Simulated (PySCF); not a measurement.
# CdSi (triplet) under other conditions, part 2 of 2

PySCF 2.14.0; each run moves one setting of the base script, with the edits that it forces. Earlier steps stand in the parts before.

### Step 6. Bond 2.979 Å

Run 4 changes bond length: 2.892 Å → 2.979 Å.

The input, input.py:

```python
from pyscf import gto, dft

mol = gto.M(
    atom='Cd 0 0 0; Si 0 0 2.979',
    basis='sbkjc',
    ecp={'Cd': 'sbkjc', 'Si': 'sbkjc'},
    charge=0,
    spin=2,
    symmetry=True,
    verbose=4,
)
mf = dft.UKS(mol, xc='pw91')
mf.kernel()
g = mf.nuc_grad_method()
g.grid_response = True
g.kernel()
mf.dip_moment()
print('orbital energies (hartree):', [e[max(0, n-3):n+3].round(4) for e, n in zip(mf.mo_energy, mol.nelec)])
```

Started as:

```console
$ python input.py
```

Standard output, cut to the lines that bear on the results:

```text
[lines on the frontier levels of each cycle are left out]
[... 11 set-up lines left out, the same as in an earlier log ...]
[INPUT]  2 Si     0.000000000000   0.000000000000   2.979000000000 AA    0.000000000000   0.000000000000   5.629494125079 Bohr   0.0
[... 1 set-up line left out, the same as in an earlier log ...]
nuclear repulsion = 14.2108683697885
[... 1 set-up line left out, the same as in an earlier log ...]
symmetry origin: [0.         0.         1.27117609]
[... 51 set-up lines left out, the same as in an earlier log ...]
init E= -141.971729247256

cycle= 1 E= -132.238026009587  delta_E= 9.73  |g|= 8.05  |ddm|= 12.5

cycle= 2 E= -148.161577690011  delta_E= -15.9  |g|=  6.8  |ddm|= 14.4
cycle= 3 E= -169.461915586302  delta_E= -21.3  |g|= 1.22  |ddm|= 8.55

cycle= 4 E= -167.229045349442  delta_E= 2.23  |g|= 1.68  |ddm|= 3.46
cycle= 5 E= -169.839660094875  delta_E= -2.61  |g|= 0.705  |ddm|=  2.7
cycle= 6 E= -170.394232573002  delta_E= -0.555  |g|= 0.419  |ddm|= 1.98
cycle= 7 E= -170.436662242377  delta_E= -0.0424  |g|= 0.465  |ddm|=  1.7

cycle= 8 E= -170.548228010721  delta_E= -0.112  |g|= 0.335  |ddm|= 0.861
cycle= 9 E= -170.692954487968  delta_E= -0.145  |g|= 0.165  |ddm|= 0.881
cycle= 10 E= -170.713212995808  delta_E= -0.0203  |g|= 0.0972  |ddm|= 0.124
cycle= 11 E= -170.729908016401  delta_E= -0.0167  |g|= 0.00898  |ddm|= 0.238
cycle= 12 E= -170.729993505718  delta_E= -8.55e-05  |g|= 0.00232  |ddm|= 0.0251
cycle= 13 E= -170.730000008002  delta_E= -6.5e-06  |g|= 0.00138  |ddm|= 0.00582
cycle= 14 E= -170.730002623405  delta_E= -2.62e-06  |g|= 0.000112  |ddm|= 0.00339
cycle= 15 E= -170.730002644647  delta_E= -2.12e-08  |g|= 3.59e-05  |ddm|= 0.000387
cycle= 16 E= -170.730002647357  delta_E= -2.71e-09  |g|= 6.3e-06  |ddm|= 0.000116
cycle= 17 E= -170.730002647367  delta_E= -9.72e-12  |g|= 6.36e-06  |ddm|= 8.35e-06
Extra cycle  E= -170.730002647368  delta_E= -1.68e-12  |g|= 5.25e-06  |ddm|= 3.87e-06
converged SCF energy = -170.730002647368  <S^2> = 2.0134258  2S+1 = 3.0089372

******** <class 'pyscf.grad.uks.Gradients'> for <class 'pyscf.dft.uks_symm.SymAdaptedUKS'> ********
unit = Eh/Bohr
grid_response = True
--------------- SymAdaptedUKS gradients ---------------
         x                y                z
0 Cd     0.0000000000     0.0000000000    -0.0131001348
1 Si     0.0000000000     0.0000000000     0.0131001348
----------------------------------------------
Dipole moment(X, Y, Z, Debye):  0.00000,  0.00000, -2.55921
orbital energies (hartree): [array([-0.2416, -0.1558, -0.1558, -0.1424, -0.0496, -0.0496]), array([-0.464 , -0.3503, -0.2333, -0.1243, -0.0978, -0.0978])]
```

Run time: 4.8 s. Hardware: 1 thread, shared host.

Result: E(SCF) = -170.730003 Eh (+0.0567 eV from the base), ⟨S²⟩ = 2.013, μ = 2.56 D, gradient on the second atom 0.0131 Eh/bohr.

### Step 7. Electric field 0.001 a.u.

Run 5 changes electric field: none → 0.001 a.u.; point-group symmetry: on → off; step after the SCF: gradient → analyze.

The input, input.py:

```python
from pyscf import gto, dft

mol = gto.M(
    atom='Cd 0 0 0; Si 0 0 2.892',
    basis='sbkjc',
    ecp={'Cd': 'sbkjc', 'Si': 'sbkjc'},
    charge=0,
    spin=2,
    verbose=4,
)
mf = dft.UKS(mol, xc='pw91')
field = 0.001  # electric field along z, atomic units
h = mf.get_hcore() + field*mol.intor('int1e_r')[2]
mf.get_hcore = lambda *args: h
e_nuc = mol.energy_nuc() - field*mol.atom_charges() @ mol.atom_coords()[:, 2]
mf.energy_nuc = lambda *args: e_nuc
mf.kernel()
mf.mulliken_pop()
mf.dip_moment()
print('orbital energies (hartree):', [e[max(0, n-3):n+3].round(4) for e, n in zip(mf.mo_energy, mol.nelec)])
```

Started as:

```console
$ python input.py
```

Standard output:

```text
[... 55 set-up lines left out, the same as in an earlier log ...]
init E= -141.974005138566
[... the frontier-level lines of each cycle are left out ...]

cycle= 1 E= -132.389801909688  delta_E= 9.58  |g|= 8.05  |ddm|= 13.3

cycle= 2 E= -148.285233938134  delta_E= -15.9  |g|=  6.8  |ddm|= 15.1
cycle= 3 E= -169.450113791103  delta_E= -21.2  |g|= 1.23  |ddm|= 8.58

cycle= 4 E= -167.472113974937  delta_E= 1.98  |g|= 1.62  |ddm|= 3.49
cycle= 5 E= -169.83199967239  delta_E= -2.36  |g|= 0.709  |ddm|= 2.69
cycle= 6 E= -170.42037900414  delta_E= -0.588  |g|= 0.411  |ddm|= 1.97
cycle= 7 E= -170.46521847192  delta_E= -0.0448  |g|= 0.448  |ddm|= 1.64
cycle= 8 E= -170.53954044683  delta_E= -0.0743  |g|= 0.342  |ddm|= 0.867
cycle= 9 E= -170.6362268639  delta_E= -0.0967  |g|= 0.231  |ddm|= 0.293
cycle= 10 E= -170.728892097404  delta_E= -0.0927  |g|= 0.0369  |ddm|= 0.942
cycle= 11 E= -170.730936097998  delta_E= -0.00204  |g|= 0.0104  |ddm|= 0.14
cycle= 12 E= -170.73110504038  delta_E= -0.000169  |g|= 0.00454  |ddm|= 0.0405
cycle= 13 E= -170.731137173165  delta_E= -3.21e-05  |g|= 0.000429  |ddm|= 0.0104
cycle= 14 E= -170.731137514749  delta_E= -3.42e-07  |g|= 0.000207  |ddm|= 0.00177
cycle= 15 E= -170.731137574313  delta_E= -5.96e-08  |g|= 4.53e-05  |ddm|= 0.000625
cycle= 16 E= -170.731137579032  delta_E= -4.72e-09  |g|= 1.44e-05  |ddm|= 0.000167
cycle= 17 E= -170.731137579509  delta_E= -4.77e-10  |g|= 4.35e-06  |ddm|= 5.01e-05
Extra cycle  E= -170.731137579406  delta_E= 1.03e-10  |g|= 8.82e-06  |ddm|= 3.34e-05
converged SCF energy = -170.731137579406  <S^2> = 2.0136225  2S+1 = 3.0090679
 ** Mulliken pop       alpha | beta **
pop of  0 Cd 4s        0.41426 | 0.41550
pop of  0 Cd 5s        0.41280 | 0.45221
pop of  0 Cd 6s        0.42321 | 0.46241
pop of  0 Cd 7s        0.57430 | 0.57221
pop of  0 Cd 4px       0.55849 | 0.55744
pop of  0 Cd 4py       0.55849 | 0.55744
pop of  0 Cd 4pz       0.55784 | 0.55780
pop of  0 Cd 5px       0.03323 | 0.01165
pop of  0 Cd 5py       0.03323 | 0.01165
pop of  0 Cd 5pz       0.02486 | 0.03113
pop of  0 Cd 6px       0.04355 | -0.00103
pop of  0 Cd 6py       0.04355 | -0.00103
pop of  0 Cd 6pz      -0.00136 | 0.01864
pop of  0 Cd 7px       0.43120 | 0.43191
pop of  0 Cd 7py       0.43120 | 0.43191
pop of  0 Cd 7pz       0.43138 | 0.43137
pop of  0 Cd 4dxy      0.57553 | 0.57562
pop of  0 Cd 4dyz      0.57548 | 0.57342
pop of  0 Cd 4dz^2     0.57071 | 0.57059
pop of  0 Cd 4dxz      0.57548 | 0.57342
pop of  0 Cd 4dx2-y2    0.57553 | 0.57562
pop of  0 Cd 5dxy      0.31905 | 0.31948
pop of  0 Cd 5dyz      0.31820 | 0.31832
pop of  0 Cd 5dz^2     0.31727 | 0.31761
pop of  0 Cd 5dxz      0.31820 | 0.31832
pop of  0 Cd 5dx2-y2    0.31905 | 0.31948
pop of  0 Cd 6dxy      0.10542 | 0.10490
pop of  0 Cd 6dyz      0.10881 | 0.10730
pop of  0 Cd 6dz^2     0.10878 | 0.11087
pop of  0 Cd 6dxz      0.10881 | 0.10730
pop of  0 Cd 6dx2-y2    0.10542 | 0.10490
pop of  1 Si 3s        0.76672 | 0.75447
pop of  1 Si 4s        0.21879 | 0.19342
pop of  1 Si 3px       0.61638 | 0.00040
pop of  1 Si 3py       0.61638 | 0.00040
pop of  1 Si 3pz       0.14541 | 0.09391
pop of  1 Si 4px       0.31466 | 0.00058
pop of  1 Si 4py       0.31466 | 0.00058
pop of  1 Si 4pz       0.03503 | 0.01787
In total            13.00000 | 11.00000
 ** Mulliken atomic charges   ( Nelec_alpha | Nelec_beta ) **
charge of  0Cd =      0.08965  (     9.97197      9.93838 )
charge of  1Si =     -0.08965  (     3.02803      1.06162 )
Dipole moment(X, Y, Z, Debye):  0.00000,  0.00000, -2.23996
orbital energies (hartree): [array([-0.2405, -0.1533, -0.1533, -0.1388, -0.0476, -0.0476]), array([-0.4627, -0.3492, -0.2309, -0.1215, -0.0965, -0.0965])]
```

Run time: 3.5 s. Hardware: 1 thread, shared host.

Result: E(SCF) = -170.731138 Eh (+0.0258 eV from the base), ⟨S²⟩ = 2.014, μ = 2.24 D.

### Step 8. Bond 5.784 Å

Run 6 changes bond length: 2.892 Å → 5.784 Å.

The input, input.py:

```python
from pyscf import gto, dft

mol = gto.M(
    atom='Cd 0 0 0; Si 0 0 5.784',
    basis='sbkjc',
    ecp={'Cd': 'sbkjc', 'Si': 'sbkjc'},
    charge=0,
    spin=2,
    symmetry=True,
    verbose=4,
)
mf = dft.UKS(mol, xc='pw91')
mf.kernel()
g = mf.nuc_grad_method()
g.grid_response = True
g.kernel()
mf.dip_moment()
print('orbital energies (hartree):', [e[max(0, n-3):n+3].round(4) for e, n in zip(mf.mo_energy, mol.nelec)])
```

Started as:

```console
$ python input.py
```

Standard output:

```text
[lines on the frontier levels of each cycle are left out]
[... 11 set-up lines left out, the same as in an earlier log ...]
[INPUT]  2 Si     0.000000000000   0.000000000000   5.784000000000 AA    0.000000000000   0.000000000000  10.930175904484 Bohr   0.0
[... 1 set-up line left out, the same as in an earlier log ...]
nuclear repulsion = 7.31918687302905
[... 1 set-up line left out, the same as in an earlier log ...]
symmetry origin: [0.         0.         2.46810424]
[... 51 set-up lines left out, the same as in an earlier log ...]
init E= -141.96442375387

cycle= 1 E= -129.616060682271  delta_E= 12.3  |g|= 8.03  |ddm|=    7

cycle= 2 E= -146.56903054559  delta_E=  -17  |g|= 6.83  |ddm|= 10.5

cycle= 3 E= -169.045761542727  delta_E= -22.5  |g|= 1.09  |ddm|= 8.35

cycle= 4 E= -152.70754919223  delta_E= 16.3  |g|= 2.83  |ddm|= 6.27

cycle= 5 E= -170.356259141185  delta_E= -17.6  |g|= 0.499  |ddm|= 5.54

cycle= 6 E= -165.925875894738  delta_E= 4.43  |g|=  1.1  |ddm|= 2.63

cycle= 7 E= -166.035727537452  delta_E= -0.11  |g|= 1.07  |ddm|= 0.189

cycle= 8 E= -166.057557075041  delta_E= -0.0218  |g|= 1.06  |ddm|= 0.0553

cycle= 9 E= -166.057718473487  delta_E= -0.000161  |g|= 1.06  |ddm|= 0.00452

cycle= 10 E= -166.105383558629  delta_E= -0.0477  |g|= 0.991  |ddm|= 0.0529

cycle= 11 E= -169.777059593023  delta_E= -3.67  |g|= 0.351  |ddm|= 1.69
cycle= 12 E= -170.701423854597  delta_E= -0.924  |g|= 0.0662  |ddm|= 1.33
cycle= 13 E= -170.704443456718  delta_E= -0.00302  |g|= 0.027  |ddm|= 0.128
cycle= 14 E= -170.70530434807  delta_E= -0.000861  |g|= 0.00755  |ddm|= 0.079
cycle= 15 E= -170.70538797721  delta_E= -8.36e-05  |g|= 0.00151  |ddm|= 0.024
cycle= 16 E= -170.705392230526  delta_E= -4.25e-06  |g|= 0.000463  |ddm|= 0.00416
cycle= 17 E= -170.7053928052  delta_E= -5.75e-07  |g|= 0.000254  |ddm|= 0.00172
cycle= 18 E= -170.705392989474  delta_E= -1.84e-07  |g|= 6.85e-05  |ddm|= 0.000901
cycle= 19 E= -170.705393004345  delta_E= -1.49e-08  |g|= 2.1e-05  |ddm|= 0.000328
cycle= 20 E= -170.705393004751  delta_E= -4.06e-10  |g|= 9.92e-06  |ddm|= 5.24e-05
Extra cycle  E= -170.705393004761  delta_E= -1.03e-11  |g|= 8.87e-06  |ddm|= 6.34e-06
converged SCF energy = -170.705393004761  <S^2> = 2.0002927  2S+1 = 3.0001952

******** <class 'pyscf.grad.uks.Gradients'> for <class 'pyscf.dft.uks_symm.SymAdaptedUKS'> ********
unit = Eh/Bohr
grid_response = True
--------------- SymAdaptedUKS gradients ---------------
         x                y                z
0 Cd     0.0000000000     0.0000000000    -0.0003182928
1 Si     0.0000000000     0.0000000000     0.0003182928
----------------------------------------------
Dipole moment(X, Y, Z, Debye):  0.00000,  0.00000, -0.19264
orbital energies (hartree): [array([-0.2099, -0.1672, -0.1672, -0.1624, -0.0419, -0.0412]), array([-0.4317, -0.3584, -0.2099, -0.1338, -0.0985, -0.0985])]
```

Wall time 4.8 s (1 thread, shared host).

This run: E(SCF) = -170.705393 Eh (+0.7264 eV from the base), ⟨S²⟩ = 2.000, μ = 0.19 D, gradient on the second atom 0.0003 Eh/bohr.

### Step 9. Comparison

What follows sums up all 2 parts.

```
                                  run  E(SCF) (hartree)  from base (eV)  cycles  gap, α spin (eV)  SCF dipole (D)
                                 base       -170.732086               0      18              0.42            2.58
electric field 0.2 a.u. (poor choice)       -173.515185  not comparable      43              0.07           61.06
             bond 0.5 Å (poor choice)       -132.742475      +1033.7500      12              0.54            2.62
                  charge -1 (quartet)       -170.781370         -1.3411      14              2.11             n/a
                         bond 2.979 Å       -170.730003         +0.0567      17              0.36            2.56
            electric field 0.001 a.u.       -170.731138         +0.0258      17              0.39            2.24
                         bond 5.784 Å       -170.705393         +0.7264      20              0.13            0.19
```

What this shows: The largest comparable shift of the SCF energy, +1033.750 eV, comes with the run “bond 0.5 Å”. At the SCF level, adding an electron (to the quartet) releases 1.34 eV at fixed geometry. Rows marked «poor choice» come from settings spoiled on purpose.
